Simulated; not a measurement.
# Ta: one candidate structure

Aim: relax Ta from this start, alpha-boron type (R-3m, No. 166), and see where it ends.

Computed with an electronic-structure code (DFT PBEsol, scalar-relativistic, plane waves, PAW, unless a step's input says otherwise).

## (1) The structure to begin with

Symmetry: R-3m, No. 166, trigonal system. Conventional cell: a = 6.838 Å, b = 6.838 Å, c = 17.493 Å, α = 90.00°, β = 90.00°, γ = 120.00°. Around Ta (site symmetry m) lie 6 Ta at 2.32 to 2.51 Å. Ta (site symmetry m) is surrounded by 7 Ta at 2.48 to 2.80 Å.

As a file:

```cif
data_structure
_symmetry_space_group_name_H-M 'P 1'
_symmetry_Int_Tables_number 1
_cell_length_a 7.0418
_cell_length_b 7.0418
_cell_length_c 7.0418
_cell_angle_alpha 58.096
_cell_angle_beta 58.096
_cell_angle_gamma 58.096
_cell_volume 236.14
loop_
_atom_site_label
_atom_site_type_symbol
_atom_site_fract_x
_atom_site_fract_y
_atom_site_fract_z
_atom_site_occupancy
Ta1 Ta 0.01019 0.65361 0.01019 1
Ta2 Ta 0.01019 0.01019 0.65361 1
Ta3 Ta 0.65361 0.01019 0.01019 1
Ta4 Ta 0.98981 0.34639 0.98981 1
Ta5 Ta 0.34639 0.98981 0.98981 1
Ta6 Ta 0.98981 0.98981 0.34639 1
Ta7 Ta 0.22118 0.63060 0.22118 1
Ta8 Ta 0.22118 0.22118 0.63060 1
Ta9 Ta 0.63060 0.22118 0.22118 1
Ta10 Ta 0.77882 0.36940 0.77882 1
Ta11 Ta 0.36940 0.77882 0.77882 1
Ta12 Ta 0.77882 0.77882 0.36940 1
```

## (2) A first look at the start

input.yaml reads:

```yaml
crystal:
  lattice:
    - [3.4191216666, 1.9740308146, 5.830977482]
    - [-3.4191216666, 1.9740308146, 5.830977482]
    - [0.0, -3.9480616291, 5.830977482]
  atoms:
    - { symbol: Ta, position: [0.01019, 0.65361, 0.01019] }
    - { symbol: Ta, position: [0.01019, 0.01019, 0.65361] }
    - { symbol: Ta, position: [0.65361, 0.01019, 0.01019] }
    - { symbol: Ta, position: [0.98981, 0.34639, 0.98981] }
    - { symbol: Ta, position: [0.34639, 0.98981, 0.98981] }
    - { symbol: Ta, position: [0.98981, 0.98981, 0.34639] }
    - { symbol: Ta, position: [0.22118, 0.6306, 0.22118] }
    - { symbol: Ta, position: [0.22118, 0.22118, 0.6306] }
    - { symbol: Ta, position: [0.6306, 0.22118, 0.22118] }
    - { symbol: Ta, position: [0.77882, 0.3694, 0.77882] }
    - { symbol: Ta, position: [0.3694, 0.77882, 0.77882] }
    - { symbol: Ta, position: [0.77882, 0.77882, 0.3694] }
basis:
  ecutwfc: 420
kpoints:
  mp_grid: { grid: [3, 3, 3] }
hamiltonian:
  xc: pbesol
scf:
  occupations: { method: gaussian, width: 0.1 }
  lower_state_search: "off"
output:
  forces: true
  stress: true
  eigenvalues: true
```

The program printed, shortened:

```text
[...]
SCF converged after 8 iterations
Free energy (F): -117648.397282 eV
[...]
E sigma→0 (E₀):  -117648.380676 eV
Entropy (-TS):   -0.033212 eV (-2.768 meV/atom)
Fermi energy:    16.586096 eV
[...]
--- Forces (eV/Å), atoms counted from 1 ---
  atom   1  Ta     2.68786411    -1.55183907    -0.13477883
  atom   2  Ta     0.00000000     3.10367814    -0.13477883
  atom   3  Ta    -2.68786411    -1.55183907    -0.13477883
  atom   4  Ta    -2.68786411     1.55183907     0.13477883
  atom   5  Ta     2.68786411     1.55183907     0.13477883
  atom   6  Ta     0.00000000    -3.10367814     0.13477883
  atom   7  Ta     4.00745630    -2.31370597     1.30996175
  atom   8  Ta    -0.00000000     4.62741195     1.30996175
[...]
--- Stress (GPa, compression-positive) ---
       45.893505       0.000000       0.000000
        0.000000      45.893505       0.000000
        0.000000       0.000000      51.753431
  P = ⅓ Tr σ = 47.8468 GPa (478.468 kbar)
--- Band table (eV; the first three rows and the last of 6) ---
[...]
```

It took 5.1 s on 1 thread of an x86-64 CPU, shared host; peak memory 0.54 GiB.

From the probe: pressure 47.8 GPa, largest force 4.81 eV/Å, gap on this mesh none (metal). With stress or forces this large, a rough relaxation on a coarse mesh goes ahead of the careful one.

## (3) A loose first relaxation

Edit input.yaml of step 2 so:

```diff
@@ -31 +31,6 @@
   eigenvalues: true
+relax:
+  adjacent_minimum: "off"
+  f_tol: 0.04
+  max_steps: 70
+  cell: { stress_tol: 0.4 }
```

The program printed:

```text
Warning: RAYON_NUM_THREADS=1 ignored (pool sized by the plan → 1); use --threads N
Engine: dft, x86_64-unknown-linux-gnu
Pseudopotentials: kind: paw
Pseudopotential: Ta, paw, valence charge 13, recommended cutoff 420 eV (normal), Ta.paw
Functional definition: PBEsol
  exchange = pbesol_x
  correlation = pbesol_c
Crystal: 12 atoms, lattice volume = 236.135 Å³
Basis set: ecut = 420 eV, 4639 PW (Γ), exchange–correlation on 96×96×96 points (8 copies of the dense FFT grid, shifted against one another)
Bands: 94, of which v1, the nominal top of the filled ones, is band 78 counted from 1 (77 counted from 0)
Symmetry: 12 space group operations
Space group: R-3m (ITA 166), of the structure as read, at distance tolerance 6.2e-5 Å
k-points: 6 of 27
Non-local potential: Ta, projectors of the file, l = 0: 3, l = 1: 2, l = 2: 2, l = 3: 1
PAW form: soft (Blöchl's): semilocal exchange-correlation on the pseudo side does not see the compensation charge
PAW frozen core: Ta, regenerated for the run's functional, and the local potential with it (the file was generated under x = pbe(κ = 0.804, μ = 0.2195149727645171), c = pbe(β = 0.06672455060314922))
PAW one-centre angular grid: Ta, 590 points (default); XC on 64 Gauss nodes
Initial density: superposition of atomic densities (neutral atoms: chi_scale 0, normalization atom), corrected by the library's trained network
Initial wavefunctions: pseudopotential atomic-orbital guess
Functional: x = pbesol(κ = 0.804, μ = 0.12345679012345678), c = pbesol(β = 0.046)
SCF iter   1: F=—  HF=-117648.699304 eV  |F-HF|=—  |Δ(HF+E_count)|=         —  Δρ=1.36e-2  dr2=1.34e0  ethr=1.77e-3  ⟨swp⟩=6.5  Hψ=2286  notcnv=0
preconditioner: auto → LDOS  [metal: Δε(μ)=0.095 eV  Ē_g=4.060 eV  σ=0.100 eV  W_gap=0.48  n_scr=58 (ndim 8)  ℏωp=18.7 eV  f_vac=0.023  D(μ)=7.07/eV (n_scr^D=58)  β→1.0]
SCF iter   2: F=—  HF=-117648.981602 eV  |F-HF|=—  |Δ(HF+E_count)|=   2.82e-1  Δρ=1.58e-2  dr2=2.96e0  ethr=8.56e-4  ⟨swp⟩=3.7  Hψ=1323  notcnv=0  defer=48
SCF iter   3: F=—  HF=-117648.416848 eV  |F-HF|=—  |Δ(HF+E_count)|=   5.65e-1  Δρ=3.51e-3  dr2=1.10e-1  ethr=8.56e-4  ⟨swp⟩=3.0  Hψ=846  notcnv=0  defer=48
SCF iter   4: F=—  HF=-117648.397429 eV  |F-HF|=—  |Δ(HF+E_count)|=   1.94e-2  Δρ=6.48e-4  dr2=1.75e-3  ethr=7.02e-5  ⟨swp⟩=2.2  Hψ=846  notcnv=0  defer=45
SCF iter   5: F=—  HF=-117648.397578 eV  |F-HF|=—  |Δ(HF+E_count)|=   1.49e-4  Δρ=1.99e-4  dr2=2.39e-4  ethr=1.12e-6  ⟨swp⟩=2.0  Hψ=790  notcnv=0  defer=45
SCF iter   6: F=—  HF=-117648.397574 eV  |F-HF|=—  |Δ(HF+E_count)|=   4.34e-6  Δρ=5.05e-5  dr2=5.03e-6  ethr=1.53e-7  ⟨swp⟩=2.0  Hψ=691  notcnv=0  defer=45
SCF iter   7: F=—  HF=-117648.397282 eV  |F-HF|=—  |Δ(HF+E_count)|=   2.92e-4  Δρ=1.44e-5  dr2=8.14e-7  ethr=3.23e-9  ⟨swp⟩=2.0  Hψ=876  notcnv=0  defer=45
SCF iter   8: F=-117648.397282 eV  HF=-117648.397282 eV  |F-HF|=1.11e-9  |Δ(HF+E_count)|=   6.43e-8  Δρ=3.53e-6  dr2=2.87e-8  ethr=6.41e-11  ⟨swp⟩=9.8  Hψ=2758  notcnv=0
SCF 1 converged in 8 iterations: F = -117648.397282 eV  dr2 = 2.87e-8
relax step   1: F+E_penalty+E_count = -117648.39728167 eV  Δ(F+E_penalty+E_count) = +0.000e0 eV  max|allowed force component| = 4.627e0 eV/Å  Δτ_max = 0.0000 Å  P = +47.847 GPa  Ω = 236.135 Å³  (8 SCF iters, dr2 threshold 1.00e-7 eV, accepted)
[... from here on, the SCF cycles and remarks between the steps are left out ...]
relax step   2: F+E_penalty+E_count = -117656.23269387 eV  Δ(F+E_penalty+E_count) = -7.835e0 eV  max|allowed force component| = 1.161e0 eV/Å  Δτ_max = 0.0831 Å  P = +15.224 GPa  Ω = 267.437 Å³  energy of the carried Pulay correction = -1.047e-2 eV  (8 SCF iters, dr2 threshold 1.20e-6 eV, accepted)
relax step   3: F+E_penalty+E_count = -117658.01513720 eV  Δ(F+E_penalty+E_count) = -1.782e0 eV  max|allowed force component| = 9.551e-1 eV/Å  Δτ_max = 0.0517 Å  P = +5.481 GPa  Ω = 283.761 Å³  energy of the carried Pulay correction = -1.543e-2 eV  (7 SCF iters, dr2 threshold 1.20e-6 eV, accepted)
relax step   4: F+E_penalty+E_count = -117658.78883248 eV  Δ(F+E_penalty+E_count) = -7.737e-1 eV  max|allowed force component| = 5.053e-1 eV/Å  Δτ_max = 0.0542 Å  P = +0.775 GPa  Ω = 293.659 Å³  energy of the carried Pulay correction = -1.829e-2 eV  (8 SCF iters, dr2 threshold 1.20e-6 eV, accepted)
relax step   5: F+E_penalty+E_count = -117659.07155131 eV  Δ(F+E_penalty+E_count) = -2.827e-1 eV  max|allowed force component| = 1.541e-1 eV/Å  Δτ_max = 0.0465 Å  P = -0.114 GPa  Ω = 294.419 Å³  energy of the carried Pulay correction = -1.851e-2 eV  (7 SCF iters, dr2 threshold 1.20e-6 eV, accepted)
relax step   6: F+E_penalty+E_count = -117659.09214277 eV  Δ(F+E_penalty+E_count) = -2.059e-2 eV  max|allowed force component| = 1.003e-1 eV/Å  Δτ_max = 0.0186 Å  P = -0.155 GPa  Ω = 293.564 Å³  energy of the carried Pulay correction = -1.826e-2 eV  (6 SCF iters, dr2 threshold 1.20e-6 eV, accepted)
relax step   7: F+E_penalty+E_count = -117659.13067258 eV  Δ(F+E_penalty+E_count) = -3.853e-2 eV  max|allowed force component| = 1.408e-1 eV/Å  Δτ_max = 0.0246 Å  P = -0.777 GPa  Ω = 292.362 Å³  energy of the carried Pulay correction = -1.792e-2 eV  (7 SCF iters, dr2 threshold 6.29e-7 eV, accepted)
relax step   8: F+E_penalty+E_count = -117659.19427600 eV  Δ(F+E_penalty+E_count) = -6.360e-2 eV  max|allowed force component| = 4.344e-1 eV/Å  Δτ_max = 0.0447 Å  P = -0.476 GPa  Ω = 287.871 Å³  energy of the carried Pulay correction = -1.663e-2 eV  (7 SCF iters, dr2 threshold 1.20e-6 eV, accepted)
relax step   9: F+E_penalty+E_count = -117659.48317031 eV  Δ(F+E_penalty+E_count) = -2.889e-1 eV  max|allowed force component| = 9.045e-1 eV/Å  Δτ_max = 0.0972 Å  P = +0.420 GPa  Ω = 277.142 Å³  energy of the carried Pulay correction = -1.345e-2 eV  (7 SCF iters, dr2 threshold 1.20e-6 eV, accepted)
relax step  10: F+E_penalty+E_count = -117660.08473291 eV  Δ(F+E_penalty+E_count) = -6.016e-1 eV  max|allowed force component| = 1.023e0 eV/Å  Δτ_max = 0.1219 Å  P = +1.852 GPa  Ω = 264.716 Å³  energy of the carried Pulay correction = -9.609e-3 eV  (7 SCF iters, dr2 threshold 1.20e-6 eV, accepted)
relax step  11: F+E_penalty+E_count = -117660.97800582 eV  Δ(F+E_penalty+E_count) = -8.933e-1 eV  max|allowed force component| = 2.043e0 eV/Å  Δτ_max = 0.1730 Å  P = +5.104 GPa  Ω = 249.434 Å³  energy of the carried Pulay correction = -4.611e-3 eV  (8 SCF iters, dr2 threshold 1.20e-6 eV, accepted)
relax step  12: F+E_penalty+E_count = -117659.70749965 eV  Δ(F+E_penalty+E_count) = +1.271e0 eV  max|allowed force component| = 4.384e0 eV/Å  Δτ_max = 0.1940 Å  P = +8.649 GPa  Ω = 242.611 Å³  energy of the carried Pulay correction = -2.277e-3 eV  (8 SCF iters, dr2 threshold 1.20e-6 eV, rejected (line search))
relax step  13: F+E_penalty+E_count = -117661.54599021 eV  Δ(F+E_penalty+E_count) = -5.680e-1 eV  max|allowed force component| = 3.762e-1 eV/Å  Δτ_max = 0.0938 Å  P = -2.930 GPa  Ω = 261.007 Å³  energy of the carried Pulay correction = -8.424e-3 eV  (10 SCF iters, accepted)
relax step  14: F+E_penalty+E_count = -117661.83074931 eV  Δ(F+E_penalty+E_count) = -2.848e-1 eV  max|allowed force component| = 1.483e-1 eV/Å  Δτ_max = 0.0439 Å  P = -1.191 GPa  Ω = 254.735 Å³  energy of the carried Pulay correction = -6.380e-3 eV  (7 SCF iters, dr2 threshold 1.20e-6 eV, accepted)
relax step  15: F+E_penalty+E_count = -117661.85812755 eV  Δ(F+E_penalty+E_count) = -2.738e-2 eV  max|allowed force component| = 4.863e-2 eV/Å  Δτ_max = 0.0199 Å  P = +0.023 GPa  Ω = 251.939 Å³  energy of the carried Pulay correction = -5.451e-3 eV  (6 SCF iters, dr2 threshold 1.20e-6 eV, accepted)
relax step  16: F+E_penalty+E_count = -117661.85943547 eV  Δ(F+E_penalty+E_count) = -1.308e-3 eV  max|allowed force component| = 7.090e-3 eV/Å  Δτ_max = 0.0036 Å  P = -0.133 GPa  Ω = 251.790 Å³  energy of the carried Pulay correction = -5.402e-3 eV  (6 SCF iters, dr2 threshold 1.48e-7 eV, accepted)
relax step  17: F+E_penalty+E_count = -117662.94185184 eV  Δ(F+E_penalty+E_count) = -1.082e0 eV  max|allowed force component| = 5.681e-2 eV/Å  Δτ_max = 0.0000 Å  P = +4.488 GPa  Ω = 251.790 Å³  stress off target by 1.28e1 GPa  SCF on the basis re-selected at this cell (its energy is not comparable with the rows above)  (7 SCF iters)
relax step  18: F+E_penalty+E_count = -117663.48319908 eV  Δ(F+E_penalty+E_count) = -5.413e-1 eV  max|allowed force component| = 1.994e-1 eV/Å  Δτ_max = 0.0211 Å  P = +2.028 GPa  Ω = 254.984 Å³  energy of the carried Pulay correction = -9.409e-4 eV  (7 SCF iters, dr2 threshold 1.20e-6 eV, accepted)
relax step  19: F+E_penalty+E_count = -117663.92515640 eV  Δ(F+E_penalty+E_count) = -4.420e-1 eV  max|allowed force component| = 1.443e-1 eV/Å  Δτ_max = 0.0350 Å  P = +1.221 GPa  Ω = 255.428 Å³  energy of the carried Pulay correction = -1.098e-3 eV  (7 SCF iters, dr2 threshold 1.20e-6 eV, accepted)
relax step  20: F+E_penalty+E_count = -117664.23627228 eV  Δ(F+E_penalty+E_count) = -3.111e-1 eV  max|allowed force component| = 2.233e-1 eV/Å  Δτ_max = 0.0297 Å  P = +1.708 GPa  Ω = 252.911 Å³  energy of the carried Pulay correction = -3.878e-4 eV  (7 SCF iters, dr2 threshold 1.20e-6 eV, accepted)
relax step  21: F+E_penalty+E_count = -117664.35559220 eV  Δ(F+E_penalty+E_count) = -1.193e-1 eV  max|allowed force component| = 1.254e-1 eV/Å  Δτ_max = 0.0354 Å  P = +0.715 GPa  Ω = 254.050 Å³  energy of the carried Pulay correction = -7.394e-4 eV  (6 SCF iters, dr2 threshold 1.20e-6 eV, accepted)
relax step  22: F+E_penalty+E_count = -117664.34274887 eV  Δ(F+E_penalty+E_count) = +1.284e-2 eV  max|allowed force component| = 1.918e-1 eV/Å  Δτ_max = 0.0148 Å  P = -1.545 GPa  Ω = 258.005 Å³  energy of the carried Pulay correction = -1.943e-3 eV  (7 SCF iters, dr2 threshold 1.20e-6 eV, rejected (line search))
relax step  23: F+E_penalty+E_count = -117664.36050652 eV  Δ(F+E_penalty+E_count) = -4.914e-3 eV  max|allowed force component| = 3.409e-2 eV/Å  Δτ_max = 0.0083 Å  P = -0.064 GPa  Ω = 255.387 Å³  energy of the carried Pulay correction = -1.135e-3 eV  (8 SCF iters, accepted)
relax step  24: F+E_penalty+E_count = -117664.37169271 eV  Δ(F+E_penalty+E_count) = -1.119e-2 eV  max|allowed force component| = 3.407e-2 eV/Å  Δτ_max = 0.0000 Å  P = -0.056 GPa  Ω = 255.387 Å³  stress off target by 8.44e-2 GPa  SCF on the basis re-selected at this cell (its energy is not comparable with the rows above)  (4 SCF iters)
basis re-selected at this cell: Δ(F+E_penalty+E_count) = -1.119e-2 eV, ΔP = +0.008 GPa vs the last step (what re-selecting the basis moved, of the pressure what is left beyond the Pulay correction that the steps carried, after the strain that the cell walked since its last selection, with what the two solves' SCF thresholds leave and, on support functions, any second-order correction that the steps lacked; it is no measure of the basis error at this ecutwfc). The dense FFT grid was sized anew with the basis: this SCF ran on 72×72×72 points, the steps before it on 64×64×64, so part of this shift can come from that change (see relax.cell in the input reference). This SCF's stress stands 8.44e-2 GPa from its target on what of the cell is left free (relax.cell.stress_tol is 4.00e-1 GPa) and its largest allowed force component is 3.41e-2 eV/Å (relax.f_tol is 4.00e-2 eV/Å): within both
SCF converged after 4 iterations
Free energy (F): -117664.371693 eV
Harris-Foulkes:  -117664.371693 eV  (|F-HF|=2.52e-9)
Internal energy: -117664.312478 eV  (E = F + TS)
E sigma→0 (E₀):  -117664.342085 eV
Entropy (-TS):   -0.059215 eV (-4.935 meV/atom)
Fermi energy:    15.200992 eV
--- Per-component energies (eV) ---
  E_band       = -1810.212868
  E_kinetic    = 4386.371615
  E_local      = -9448.659571  (includes V_loc(G=0)·N_el)
  E_nonlocal   = 225.141196
  E_hartree    = 3420.337658
  E_xc         = -2593.066422
  E_vxc        = -2432.050345  (∫ρ·V_xc dr)
  E_paw        = -99271.892193  (= ΣΔE_a)
  E_vpaw       = -1381.694617  (= ΣTr[D̂ρ^β])
  E_aug_tail   = 0.001781  (compensation charges beyond the density's cutoff)
  E_ewald      = -14385.110299
  E_core_change = 2.563758  (= ΣΔE_core)
  E_smearing   = -0.059215  (= −TS)
  E_closure    = -0.000000  (closes the sum)
  Σ components = -117664.371693   (vs F -117664.371693, Δ=0.00e0)
--- Forces (eV/Å), atoms counted from 1 ---
  atom   1  Ta    -0.00415184     0.00239707    -0.00629613
  atom   2  Ta    -0.00000000    -0.00479414    -0.00629613
  atom   3  Ta     0.00415184     0.00239707    -0.00629613
  atom   4  Ta     0.00415184    -0.00239707     0.00629613
  atom   5  Ta    -0.00415184    -0.00239707     0.00629613
  atom   6  Ta     0.00000000     0.00479414     0.00629613
  atom   7  Ta    -0.02950825     0.01703660    -0.00089948
  atom   8  Ta     0.00000000    -0.03407319    -0.00089948
  atom   9  Ta     0.02950825     0.01703660    -0.00089948
  atom  10  Ta     0.02950825    -0.01703660     0.00089948
  atom  11  Ta    -0.02950825    -0.01703660     0.00089948
  atom  12  Ta     0.00000000     0.03407319     0.00089948
  max |Σ_I F_I| component: 4.63e-18 eV/Å
--- Stress (GPa, compression-positive) ---
       -0.084381      -0.000000      -0.000000
       -0.000000      -0.084381       0.000000
       -0.000000       0.000000       0.001077
  P = ⅓ Tr σ = -0.0559 GPa (-0.559 kbar)
--- Band table (eV; the first three rows and the last of 6) ---
  k-point 0: bands = ["-52.2130", "-52.1646", "-52.0940", "-52.0940", "-52.0822", "-52.0494", "-52.0494", "-52.0234", "-51.9613", "-51.9613", "-51.9340", "-51.9340", "-19.5586", "-19.5522", "-19.4151", "-19.3205", "-19.3184", "-19.2205", "-19.2205", "-19.1722", "-19.1722", "-19.0284", "-19.0284", "-18.9736", "-18.9736", "-18.7476", "-18.7476", "-18.7313", "-18.6874", "-18.6328", "-18.6328", "-18.4618", "-18.3710", "-18.2556", "-18.2556", "-18.2407", "-18.1888", "-18.1888", "-18.1189", "-18.0991", "-18.0991", "-18.0865", "-18.0393", "-18.0393", "-18.0016", "-18.0016", "-17.9825", "-17.9825", "7.8211", "9.5489", "9.7519", "10.8934", "11.2201", "11.2926", "11.4484", "11.8775", "11.8775", "11.9493", "11.9493", "12.4927", "12.5361", "12.5361", "12.6958", "12.7742", "13.1569", "13.1569", "13.5446", "13.5446", "13.6585", "13.8265", "13.8265", "14.2662", "14.4075", "14.4075", "14.4320", "14.5194", "14.5194", "15.3867", "15.3867", "15.8842", "16.7688", "16.7688", "16.9788", "17.4927", "17.7773", "17.8308", "17.9712", "17.9712", "18.0809", "18.2361", "18.2361", "18.3467", "18.3467", "18.7423"]
[... 3 lines left out ...]
--- Relaxed structure (22 steps of the walk, 20 accepted, 2 SCFs on fresh bases) ---
  F+E_penalty+E_count = -117664.37169271 eV   max|allowed force component| = 3.407e-2 eV/Å   (the final SCF, on the basis selected at the relaxed cell)
  cell:  # Å, volume = 255.3872 Å³
    - [2.776317822345677, 1.6029078421145706, 9.564672050012764]
    - [-2.776317822345677, 1.6029078421145706, 9.564672050012764]
    - [-3.273516283362803e-33, -3.2058156841471255, 9.564672050026507]
  atoms:
    - { symbol: Ta, position: [0.04787383857712088, 0.5464842630466875, 0.047873838577120825] }
    - { symbol: Ta, position: [0.047873838577120825, 0.047873838577120825, 0.5464842630466875] }
    - { symbol: Ta, position: [0.5464842630466875, 0.04787383857712088, 0.047873838577120825] }
    - { symbol: Ta, position: [0.9521261614228792, 0.4535157369533126, 0.9521261614228792] }
    - { symbol: Ta, position: [0.4535157369533126, 0.9521261614228792, 0.9521261614228792] }
    - { symbol: Ta, position: [0.952126161422879, 0.952126161422879, 0.45351573695331227] }
    - { symbol: Ta, position: [0.20944442720740958, 0.7019752332304829, 0.20944442720740952] }
    - { symbol: Ta, position: [0.20944442720740947, 0.20944442720740947, 0.7019752332304829] }
    - { symbol: Ta, position: [0.7019752332304829, 0.20944442720740958, 0.20944442720740955] }
    - { symbol: Ta, position: [0.7905555727925904, 0.298024766769517, 0.7905555727925901] }
    - { symbol: Ta, position: [0.298024766769517, 0.7905555727925904, 0.7905555727925901] }
    - { symbol: Ta, position: [0.7905555727925906, 0.7905555727925906, 0.2980247667695172] }
```

It took 2.3 min on 1 thread of an x86-64 CPU, shared host; peak memory 0.74 GiB.

Step by step:

| step | energy from step 1 (eV/cell) | largest force component (eV/Å) | pressure (GPa) | volume (Å³) |
| --- | --- | --- | --- | --- |
| 1 | 0.0000 | 4.6274 | 47.85 | 236.14 |
| 2 | -7.8354 | 1.1607 | 15.22 | 267.44 |
| 3 | -9.6179 | 0.9551 | 5.48 | 283.76 |
| 4 | -10.3916 | 0.5053 | 0.78 | 293.66 |
| 5 | -10.6743 | 0.1541 | -0.11 | 294.42 |
| 6 | -10.6949 | 0.1003 | -0.15 | 293.56 |
| 7 | -10.7334 | 0.1408 | -0.78 | 292.36 |
| 8 | -10.7970 | 0.4344 | -0.48 | 287.87 |
| 9 | -11.0859 | 0.9045 | 0.42 | 277.14 |
| 10 | -11.6875 | 1.0230 | 1.85 | 264.72 |
| 11 | -12.5807 | 2.0431 | 5.10 | 249.43 |
| 12 | -11.3102 | 4.3840 | 8.65 | 242.61 |
| 13 | -13.1487 | 0.3762 | -2.93 | 261.01 |
| 14 | -13.4335 | 0.1483 | -1.19 | 254.73 |
| 15 | -13.4608 | 0.0486 | 0.02 | 251.94 |
| 16 | -13.4622 | 0.0071 | -0.13 | 251.79 |
| 17 | -14.5446 | 0.0568 | 4.49 | 251.79 |
| 18 | -15.0859 | 0.1994 | 2.03 | 254.98 |
| 19 | -15.5279 | 0.1443 | 1.22 | 255.43 |
| 20 | -15.8390 | 0.2233 | 1.71 | 252.91 |
| 21 | -15.9583 | 0.1254 | 0.71 | 254.05 |
| 22 | -15.9455 | 0.1918 | -1.55 | 258.01 |
| 23 | -15.9632 | 0.0341 | -0.06 | 255.39 |
| 24 | -15.9744 | 0.0341 | -0.06 | 255.39 |

Step 1 is the start. Steps 17, 24 each repeat the geometry before them on a plane-wave basis chosen anew, so the energy can jump there without any move. The walk judges its steps with a correction for the finite basis (Pulay term) that this column leaves out, so accepted steps can climb here and lower ones be refused.

Lengths and angles in the start's conventional setting:

|  | before | after | change |
| --- | --- | --- | --- |
| a (Å) | 6.838 | 5.553 | -18.8 % |
| b (Å) | 6.838 | 5.553 | -18.8 % |
| c (Å) | 17.493 | 28.694 | +64.0 % |
| volume (Å³/atom) | 19.68 | 21.28 | +8.2 % |
| shortest distance (Å) | 2.324 | 2.721 | +17.1 % |
| space group (0.01 Å) | R-3m | R-3m | same |

The run keeps the 12 symmetry operations of the start, so it could not have lowered the symmetry.

(Part 1 of 3 ends here.)
